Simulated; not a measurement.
# TeAsPd2: optical response

Method: DFT PBE, scalar-relativistic, plane waves, PAW.

## 1. The structure to begin with

The structure is hexagonal, space group P-6m2 (No. 187). The conventional cell has a = 4.035 Å, b = 4.035 Å, c = 5.536 Å, α = 90.00°, β = 90.00°, γ = 120.00°. Te (site symmetry -6m2) is surrounded by 6 Pd at 2.73 Å. As (site symmetry -6m2) is surrounded by 6 Pd at 2.69 Å. Pd (site symmetry 3m) has 3 As at 2.69 Å and 2 Pd at 2.70 to 2.84 Å and 3 Te at 2.73 Å as nearest neighbours.

Coordinates:

```
CELL_PARAMETERS angstrom
4.03509 0.00000 0.00000
-2.01755 3.49449 0.00000
0.00000 0.00000 5.53610
ATOMIC_POSITIONS crystal
Te 0.66667 0.33333 0.00000
As 0.00000 0.00000 0.50000
Pd 0.33333 0.66667 0.25631
Pd 0.33333 0.66667 0.74369
```

This is a trial structure built by rule; it need not be a known or stable form of this composition.

(A quick probe on a coarse mesh, which set the mesh and smearing, is not shown.)

## 3. Relaxing cell and atoms

input.yaml reads:

```yaml
crystal:
  lattice:
    - [4.0350948304, 0.0, 0.0]
    - [-2.0175474152, 3.4944946298, 0.0]
    - [0.0, 0.0, 5.5361012235]
  atoms:
    - { symbol: Te, position: [0.6666666667, 0.3333333333, 0.0] }
    - { symbol: As, position: [0.0, 0.0, 0.5] }
    - { symbol: Pd, position: [0.3333333333, 0.6666666667, 0.25631165] }
    - { symbol: Pd, position: [0.3333333333, 0.6666666667, 0.74368835] }
basis:
  ecutwfc: 420
kpoints:
  mp_grid: { grid: [12, 12, 8] }
hamiltonian:
  xc: pbe
scf:
  occupations: { method: gaussian, width: 0.1 }
output:
  forces: true
  stress: true
  eigenvalues: true
relax:
  adjacent_minimum: "off"
  f_tol: 0.005
  max_steps: 80
  cell: { stress_tol: 0.05 }
```

Q: Estimate wall time and peak memory on 1 thread of an Arm CPU, shared host.

About 2.6 min, with a peak of 0.51 GiB.
